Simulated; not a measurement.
**CH5BrGe: harmonic frequencies at the relaxed geometry in Python**

At which frequencies does CH5BrGe vibrate? A script is to give harmonic frequencies at the relaxed geometry; the system is CH5BrGe.

Program: the Python package of the program. Level of theory: CAM-B3LYP/def2-SVP. These are calculated values, not measurements.

### 1 Starting point

Bond lengths: C1–Ge2 1.879 Å, Ge2–Br3 2.303 Å, C1–H4 1.171 Å, C1–H5 1.126 Å, C1–H6 1.135 Å, Ge2–H7 1.564 Å, Ge2–H8 1.508 Å. Angles: C1–Ge2–Br3 108.8°, C1–Ge2–H7 109.4°, C1–Ge2–H8 110.8°, Br3–Ge2–H7 109.0°, Br3–Ge2–H8 109.1°, H7–Ge2–H8 109.7°, Ge2–C1–H4 110.7°, Ge2–C1–H5 112.2°, Ge2–C1–H6 113.0°, H4–C1–H5 108.4°, H4–C1–H6 107.5°, H5–C1–H6 104.7°.

The script holds or builds the structure itself.

### 2 Script

File freq.py:

```python
'''Vibrations and zero-point energy of CH5BrGe.'''

import dft
import numpy as np

GEOMETRY = '''
C    -0.58740    0.73320   -0.33800
Ge    0.45170   -0.75230    0.15510
Br    1.66550   -0.21510    2.03650
H     0.09520    1.65550   -0.57220
H    -1.31940    1.02710    0.46620
H    -1.22900    0.54130   -1.25400
H     1.44020   -1.10410   -1.00500
H    -0.42460   -1.94260    0.45560
'''

mol = dft.Crystal.molecule()
for line in GEOMETRY.strip().splitlines():
    symbol, *xyz = line.split()
    mol = mol.atom(symbol, [float(v) for v in xyz])

calc = mol.calculation().basis(gaussian='def2-SVP').functional('cam_b3lyp')
symbols = [site.symbol for site in mol.cartesian_sites]
start = np.array([site.position_ang for site in mol.cartesian_sites], dtype=float)
def progress(event):
    if event['event'] == 'relax_step':
        row = event['data']
        print(f'step {row["step"]:3d}  E = {row["lagrangian_ev"]:.6f} eV  largest force component {row["allowed_force_max_ev_ang"]:.4f} eV/A')


summary = calc.relax(force_tolerance=0.003).session().plan().execute(on_event=progress).report
end = np.array(summary['positions_ang'])

print('final positions (A) and the move of each atom')
for symbol, xyz, old in zip(symbols, end, start):
    print(f'{symbol:2s} {xyz[0]:10.5f} {xyz[1]:10.5f} {xyz[2]:10.5f}   {np.linalg.norm(xyz - old):7.4f}')

# frequencies need a stationary point, so they are taken at the relaxed geometry
minimum = dft.Crystal.molecule()
for symbol, place in zip(symbols, end):
    minimum = minimum.atom(symbol, place.tolist())
vibrating = (
    minimum.calculation()
    .basis(gaussian='def2-SVP')
    .functional('cam_b3lyp')
    .phonons(temperatures=(200, 600, 100))
)
vib = vibrating.run(threads=1, backend='cpu').report['vibrations']
sums = vib['harmonic_sums']
modes = [m['omega_inv_cm'] for m in sums['modes_at_gamma'] if m['rigid_motion'] == 'no']
print('frequencies (1/cm):', ' '.join(f'{w:.0f}' for w in modes))
print('imaginary modes:', sum(w < 0 for w in modes), ' zero-point energy:', round(sums['zero_point_energy_ev'], 4), 'eV')
print('T (K)   F_vib (eV)   S_vib (meV/K)   C_vib (meV/K)')
for row in zip(sums['temperatures_k'], sums['vibrational_free_energy_ev'], vib['entropy_ev_per_k'], vib['heat_capacity_ev_per_k']):
    print(f'{row[0]:6.1f} {row[1]:11.4f} {1000 * row[2]:13.4f} {1000 * row[3]:15.4f}')
```

### 3 What the engine is handed

The engine receives this input (first run):

```yaml
crystal:
  periodic: [false, false, false]
  atoms:
    - { symbol: C, position_ang: [-0.5874, 0.7332, -0.338] }
    - { symbol: Ge, position_ang: [0.4517, -0.7523, 0.1551] }
    - { symbol: Br, position_ang: [1.6655, -0.2151, 2.0365] }
    - { symbol: H, position_ang: [0.0952, 1.6555, -0.5722] }
    - { symbol: H, position_ang: [-1.3194, 1.0271, 0.4662] }
    - { symbol: H, position_ang: [-1.229, 0.5413, -1.254] }
    - { symbol: H, position_ang: [1.4402, -1.1041, -1.005] }
    - { symbol: H, position_ang: [-0.4246, -1.9426, 0.4556] }
basis:
  gaussian:
    orbitals: def2-SVP
hamiltonian:
  xc: cam_b3lyp
relax:
  f_tol: 0.003
```

### 4 Launch

Started as:

```bash
> python freq.py
```

The program printed:

```text
step   1  E = -127673.679705 eV  largest force component 2.7609 eV/A
step   2  E = -127673.844804 eV  largest force component 0.8856 eV/A
step   3  E = -127673.863732 eV  largest force component 0.1201 eV/A
step   4  E = -127673.865685 eV  largest force component 0.0241 eV/A
step   5  E = -127673.865758 eV  largest force component 0.0055 eV/A
step   6  E = -127673.865763 eV  largest force component 0.0008 eV/A
final positions (A) and the move of each atom
C    -0.61709    0.78626   -0.35867    0.0642
Ge    0.45096   -0.76273    0.12088    0.0358
Br    1.67625   -0.23515    2.02383    0.0260
H     0.03465    1.64613   -0.56363    0.0619
H    -1.29727    1.04574    0.46363    0.0290
H    -1.21193    0.56743   -1.25783    0.0314
H     1.46990   -1.12728   -0.96617    0.0541
H    -0.41328   -1.97739    0.48216    0.0452
frequencies (1/cm): 133 149 303 453 619 627 713 857 870 892 1276 1437 1444 2182 2184 3069 3170 3184
imaginary modes: 0  zero-point energy: 1.4607 eV
T (K)   F_vib (eV)   S_vib (meV/K)   C_vib (meV/K)
 200.0      1.4418        0.2437          0.3293
 300.0      1.4091        0.4112          0.5055
 400.0      1.3596        0.5776          0.6528
 500.0      1.2938        0.7365          0.7715
 600.0      1.2126        0.8860          0.8688
```

It took 4.2 min on 1 thread of Arm Neoverse V1, shared host; peak memory 0.37 GiB.

### 5 What changed from run to run

The engine's inputs for the other runs:

Run 2, against run 1:

```diff
@@ -4,8 +4,8 @@
-    - { symbol: C, position_ang: [-0.5874, 0.7332, -0.338] }
-    - { symbol: Ge, position_ang: [0.4517, -0.7523, 0.1551] }
-    - { symbol: Br, position_ang: [1.6655, -0.2151, 2.0365] }
-    - { symbol: H, position_ang: [0.0952, 1.6555, -0.5722] }
-    - { symbol: H, position_ang: [-1.3194, 1.0271, 0.4662] }
-    - { symbol: H, position_ang: [-1.229, 0.5413, -1.254] }
-    - { symbol: H, position_ang: [1.4402, -1.1041, -1.005] }
-    - { symbol: H, position_ang: [-0.4246, -1.9426, 0.4556] }
+    - { symbol: C, position_ang: [-0.617088019197524, 0.7862575351001739, -0.35867149717555763] }
+    - { symbol: Ge, position_ang: [0.45095678256752353, -0.762733562337713, 0.12087892457847163] }
+    - { symbol: Br, position_ang: [1.676252364756597, -0.23515134242491662, 2.0238317894686486] }
+    - { symbol: H, position_ang: [0.03465446845697131, 1.6461321909544635, -0.5636301678381108] }
+    - { symbol: H, position_ang: [-1.2972730785826265, 1.0457424748379385, 0.46362811581353025] }
+    - { symbol: H, position_ang: [-1.2119273844584428, 0.5674278908665144, -1.2578267475514655] }
+    - { symbol: H, position_ang: [1.469902502895576, -1.127283229014394, -0.9661694367347181] }
+    - { symbol: H, position_ang: [-0.413277636438074, -1.977391957982068, 0.4821590194392015] }
@@ -17,2 +17,5 @@
-relax:
-  f_tol: 0.003
+phonons:
+  temperatures:
+    t_min: 200.0
+    t_max: 600.0
+    t_step: 100.0
```

### 6 What each run gave

The 2 runs, in the order started:

```csv
run,kind of run,energy from run 1 (eV),SCF cycles in all,CPU time (s)
1,relaxation,0.0000,54,41
2,phonons,0.0000,290,210
```

### 7 The relaxation of run 1, step by step

Step by step:

| step | E - E(step 1) (eV) | largest force component (eV/Å) |
| --- | --- | --- |
| 1 | 0.0000 | 2.7609 |
| 2 | -0.1651 | 0.8856 |
| 3 | -0.1840 | 0.1201 |
| 4 | -0.1860 | 0.0241 |
| 5 | -0.1861 | 0.0055 |
| 6 | -0.1861 | 0.0008 |

Step 1 is the start.

Before: Bond lengths: C1–Ge2 1.879 Å, Ge2–Br3 2.303 Å, C1–H4 1.171 Å, C1–H5 1.126 Å, C1–H6 1.135 Å, Ge2–H7 1.564 Å, Ge2–H8 1.508 Å. Angles: C1–Ge2–Br3 108.8°, C1–Ge2–H7 109.4°, C1–Ge2–H8 110.8°, Br3–Ge2–H7 109.0°, Br3–Ge2–H8 109.1°, H7–Ge2–H8 109.7°, Ge2–C1–H4 110.7°, Ge2–C1–H5 112.2°, Ge2–C1–H6 113.0°, H4–C1–H5 108.4°, H4–C1–H6 107.5°, H5–C1–H6 104.7°.

After: Bond lengths: C1–Ge2 1.942 Å, Ge2–Br3 2.324 Å, C1–H4 1.098 Å, C1–H5 1.098 Å, C1–H6 1.100 Å, Ge2–H7 1.534 Å, Ge2–H8 1.534 Å. Angles: C1–Ge2–Br3 108.1°, C1–Ge2–H7 112.3°, C1–Ge2–H8 112.3°, Br3–Ge2–H7 106.5°, Br3–Ge2–H8 106.5°, H7–Ge2–H8 110.7°, Ge2–C1–H4 110.1°, Ge2–C1–H5 110.1°, Ge2–C1–H6 109.9°, H4–C1–H5 108.8°, H4–C1–H6 108.9°, H5–C1–H6 108.9°.

### 8 Harmonic frequencies

Frequencies (cm⁻¹; negative: imaginary): 133, 149, 303, 453, 619, 627, 713, 857, 870, 892, 1276, 1437, 1444, 2182, 2184, 3069, 3170, 3184.

### 9 Results

```
                             quantity        value
                        runs compared            2
     moves of the relaxation of run 1            5
               energy gained in run 1     0.186 eV
last largest force component of run 1  0.0008 eV/Å
                    highest frequency    3184 cm⁻¹
                      imaginary modes            0
                    zero-point energy     1.461 eV
```

**Reading.** In CPU time, run 2 (phonons) cost about 5.2 times as much as run 1 (relaxation). Run 1: After 5 moves the largest shift is 0.064 Å, of atom 1 (C). All frequencies are real, so the geometry is a minimum. The values are harmonic; measured fundamentals also hold anharmonic shifts, mostly downward for stretches. The frequencies are harmonic and unscaled, in a modest basis.
